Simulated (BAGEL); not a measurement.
# C3H2F4 (2,3,3,3-tetrafluoropropene): PBE0/def2-SVP (density fitting with cc-pvqz-jkfit)

Aim: the energy change on altering one bond length of C3H2F4 (2,3,3,3-tetrafluoropropene) at PBE0/def2-SVP (density fitting with cc-pvqz-jkfit), from 2 runs. 

The results are computed with BAGEL 1.2.2.

## 1. The molecule

C3H2F4: 9 atoms, total charge 0, spin state singlet. SMILES: `C=C(F)C(F)(F)F`. The coordinates come from a PBE0-D4/def2-TZVP relaxation.

Bond lengths: C1–C2 1.315 Å, C2–F3 1.331 Å, C2–C4 1.505 Å, C4–F5 1.335 Å, C4–F6 1.332 Å, C4–F7 1.335 Å, C1–H8 1.082 Å, C1–H9 1.079 Å. Some angles: C1–C2–F3 123.0°, C1–C2–C4 125.9°, F3–C2–C4 111.1°, C2–C4–F5 110.9°, C2–C4–F6 111.2°, C2–C4–F7 110.9°, F5–C4–F6 108.1°, F5–C4–F7 107.4°, F6–C4–F7 108.1°, C2–C1–H8 120.5°.

## 2. A single-point energy at PBE0/def2-SVP (density fitting with cc-pvqz-jkfit)

Contents of input.json:

```json
{ "bagel": [

{
  "title": "molecule",
  "basis": "svp",
  "df_basis": "cc-pvqz-jkfit",
  "angstrom": "true",
  "geometry": [
    { "atom": "C", "xyz": [    0.141300,   -0.942200,    1.073600 ] },
    { "atom": "C", "xyz": [   -0.034700,   -0.525700,   -0.161700 ] },
    { "atom": "F", "xyz": [   -0.225800,   -1.353100,   -1.186000 ] },
    { "atom": "C", "xyz": [   -0.050500,    0.909300,   -0.615200 ] },
    { "atom": "F", "xyz": [   -1.218900,    1.216800,   -1.184200 ] },
    { "atom": "F", "xyz": [    0.143300,    1.739700,    0.407600 ] },
    { "atom": "F", "xyz": [    0.905600,    1.134000,   -1.519800 ] },
    { "atom": "H", "xyz": [    0.136100,   -1.999400,    1.302000 ] },
    { "atom": "H", "xyz": [    0.292200,   -0.225700,    1.866800 ] }
  ]
},
{ "title": "ks", "xc_func": "pbe0" },
{ "title": "print", "file": "orbitals.molden", "orbitals": "true" }

]}
```

Command:

```bash
$ BAGEL_NUM_THREADS=1 BAGEL input.json > input.out
```

Log:

```text
* using 1 threads per process

  ===============================================================
  ===============================================================

  *** Geometry ***

  { "atom" : "C", "xyz" : [      0.267018,     -1.780500,      2.028810 ] },
  { "atom" : "C", "xyz" : [     -0.065573,     -0.993429,     -0.305569 ] },
  { "atom" : "F", "xyz" : [     -0.426700,     -2.556988,     -2.241215 ] },
  { "atom" : "C", "xyz" : [     -0.095431,      1.718328,     -1.162560 ] },
  { "atom" : "F", "xyz" : [     -2.303387,      2.299419,     -2.237814 ] },
  { "atom" : "F", "xyz" : [      0.270798,      3.287557,      0.770252 ] },
  { "atom" : "F", "xyz" : [      1.711336,      2.142949,     -2.872006 ] },
  { "atom" : "H", "xyz" : [      0.257192,     -3.778318,      2.460423 ] },
  { "atom" : "H", "xyz" : [      0.552178,     -0.426511,      3.527741 ] },

  Number of auxiliary basis functions:      844

  Since a DF basis is specified, we compute 2- and 3-index integrals:
    o Being stored without compression. Storage requirement is 0.079 GB

  Number of basis functions:      108
  Number of electrons      :       56

    * METHOD: MOLECULE                             1.11

  *** Kohn-Sham DFT ***

    * Removing 18416 points whose weight is below 1.00e-10
    * Grid points: 115738

  === Nuclear Repulsion ===
   334.1960363096

       - DIIS with orbital gradients will be used.

  === KS iteration (pbe0 / svp) ===
      0       -462.19957085          0.11831842           1.06
      1       -276.83885016          0.22257754           1.08
      2       -371.11031944          0.17890594           1.03
      3       -422.85259450          0.23454177           1.03
      4       -510.76968978          0.05855992           1.07
      5       -511.12133263          0.05793618           1.04
      6       -513.77067347          0.01508238           1.05
      7       -513.90296789          0.00891969           0.97
      8       -513.95853769          0.00355390           0.96
      9       -513.96726552          0.00131495           0.97
     10       -513.96843027          0.00041093           1.03
     11       -513.96857295          0.00005148           1.00
     12       -513.96857404          0.00003401           0.96
     13       -513.96857486          0.00000721           0.98
     14       -513.96857489          0.00000362           1.01
     15       -513.96857490          0.00000096           1.01
     16       -513.96857490          0.00000047           1.04
     17       -513.96857490          0.00000014           1.00
     18       -513.96857490          0.00000007           1.02
     19       -513.96857490          0.00000002           1.02
     20       -513.96857490          0.00000000           1.02
    * SCF iteration converged.

    * Permanent dipole moment:
           (   -0.093955,     0.361625,    -0.690256) a.u.

    * METHOD: KS                                  22.53

    * METHOD: PRINT                                0.07

  ===============================================================
```

Wall time 25 s (1 thread of AMD EPYC 7R43 (Zen 3), shared host); peak memory 0.62 GiB.

## 3. The distorted shape, same level

Contents of input.json:

```json
{ "bagel" : [

{
  "title" : "molecule",
  "basis" : "svp",
  "df_basis" : "cc-pvqz-jkfit",
  "angstrom" : "true",
  "geometry" : [
    { "atom" : "C", "xyz" : [       0.146039,      -1.372654,       1.209635 ] },
    { "atom" : "C", "xyz" : [      -0.029961,      -0.956154,      -0.025665 ] },
    { "atom" : "F", "xyz" : [      -0.221061,      -1.783554,      -1.049965 ] },
    { "atom" : "C", "xyz" : [      -0.050500,       0.909300,      -0.615200 ] },
    { "atom" : "F", "xyz" : [      -1.218900,       1.216800,      -1.184200 ] },
    { "atom" : "F", "xyz" : [       0.143300,       1.739700,       0.407600 ] },
    { "atom" : "F", "xyz" : [       0.905600,       1.134000,      -1.519800 ] },
    { "atom" : "H", "xyz" : [       0.140839,      -2.429854,       1.438035 ] },
    { "atom" : "H", "xyz" : [       0.296939,      -0.656154,       2.002835 ] }
  ]
},

{ "title" : "ks", "xc_func" : "pbe0" },

{ "title" : "print", "file" : "orbitals.molden", "orbitals" : "true" }

]}
```

Command:

```bash
$ BAGEL_NUM_THREADS=1 BAGEL input.json > input.out
```

Log:

```text
* using 1 threads per process

  ===============================================================
  ===============================================================

  *** Geometry ***

  { "atom" : "C", "xyz" : [      0.275974,     -2.593940,      2.285879 ] },
  { "atom" : "C", "xyz" : [     -0.056618,     -1.806869,     -0.048500 ] },
  { "atom" : "F", "xyz" : [     -0.417745,     -3.370429,     -1.984146 ] },
  { "atom" : "C", "xyz" : [     -0.095431,      1.718328,     -1.162560 ] },
  { "atom" : "F", "xyz" : [     -2.303387,      2.299419,     -2.237814 ] },
  { "atom" : "F", "xyz" : [      0.270798,      3.287557,      0.770252 ] },
  { "atom" : "F", "xyz" : [      1.711336,      2.142949,     -2.872006 ] },
  { "atom" : "H", "xyz" : [      0.266147,     -4.591759,      2.717492 ] },
  { "atom" : "H", "xyz" : [      0.561133,     -1.239951,      3.784810 ] },

  Number of auxiliary basis functions:      844

  Since a DF basis is specified, we compute 2- and 3-index integrals:
    o Being stored without compression. Storage requirement is 0.079 GB

  Number of basis functions:      108
  Number of electrons      :       56

    * METHOD: MOLECULE                             1.30

  *** Kohn-Sham DFT ***

    * Removing 17288 points whose weight is below 1.00e-10
    * Grid points: 116866

  === Nuclear Repulsion ===
   313.9584560333

       - DIIS with orbital gradients will be used.

  === KS iteration (pbe0 / svp) ===
      0       -461.25042365          0.11386734           1.10
      1       -266.46728276          0.20346469           0.96
      2       -336.90961533          0.16948520           1.02
      3       -330.93240570          0.21584912           0.96
      4       -497.15863584          0.08614301           1.00
      5       -506.73307581          0.08673293           1.00
      6       -505.07002192          0.07078587           0.95
      7       -513.25423878          0.02613857           1.13
      8       -513.42248970          0.02485148           1.01
      9       -513.89834026          0.00335180           1.24
     10       -513.90069339          0.00356495           1.22
     11       -513.91080172          0.00044071           1.07
     12       -513.91088731          0.00026129           1.07
     13       -513.91093787          0.00005004           1.01
     14       -513.91093931          0.00002118           0.90
     15       -513.91093961          0.00000876           1.02
     16       -513.91093966          0.00000398           1.25
     17       -513.91093968          0.00000077           1.18
     18       -513.91093968          0.00000031           1.24
     19       -513.91093968          0.00000015           1.04
     20       -513.91093968          0.00000004           1.00
     21       -513.91093968          0.00000003           1.04
     22       -513.91093968          0.00000001           1.09
    * SCF iteration converged.

    * Permanent dipole moment:
           (   -0.081008,     0.298203,    -0.591594) a.u.

    * METHOD: KS                                  25.79

    * METHOD: PRINT                                0.08

  ===============================================================
```

Run time: 28 s. Hardware: 1 thread of AMD EPYC 7R43 (Zen 3), shared host; peak memory 0.63 GiB.

## 4. Results

Level: PBE0/def2-SVP (density fitting with cc-pvqz-jkfit).

```
                                                         quantity          value
                                        first shape: total energy  -513.96857 Eh
                                       first shape: dipole moment         1.99 D
                                         first shape: HOMO energy       -8.46 eV
                                         first shape: LUMO energy       -0.52 eV
                                       first shape: HOMO–LUMO gap        7.95 eV
                                    distorted shape: total energy  -513.91094 Eh
                                   distorted shape: dipole moment         1.70 D
                                     distorted shape: HOMO energy       -8.27 eV
                                     distorted shape: LUMO energy       -0.08 eV
                                   distorted shape: HOMO–LUMO gap        8.19 eV
energy change with the C2–C4 bond stretched from 1.505 to 1.956 Å       1.568 eV
```

With the C2–C4 bond stretched from 1.505 to 1.956 Å the energy rises by 1.57 eV (36 kcal/mol). The first shape isn't relaxed at this level, so the change isn't measured from a minimum.
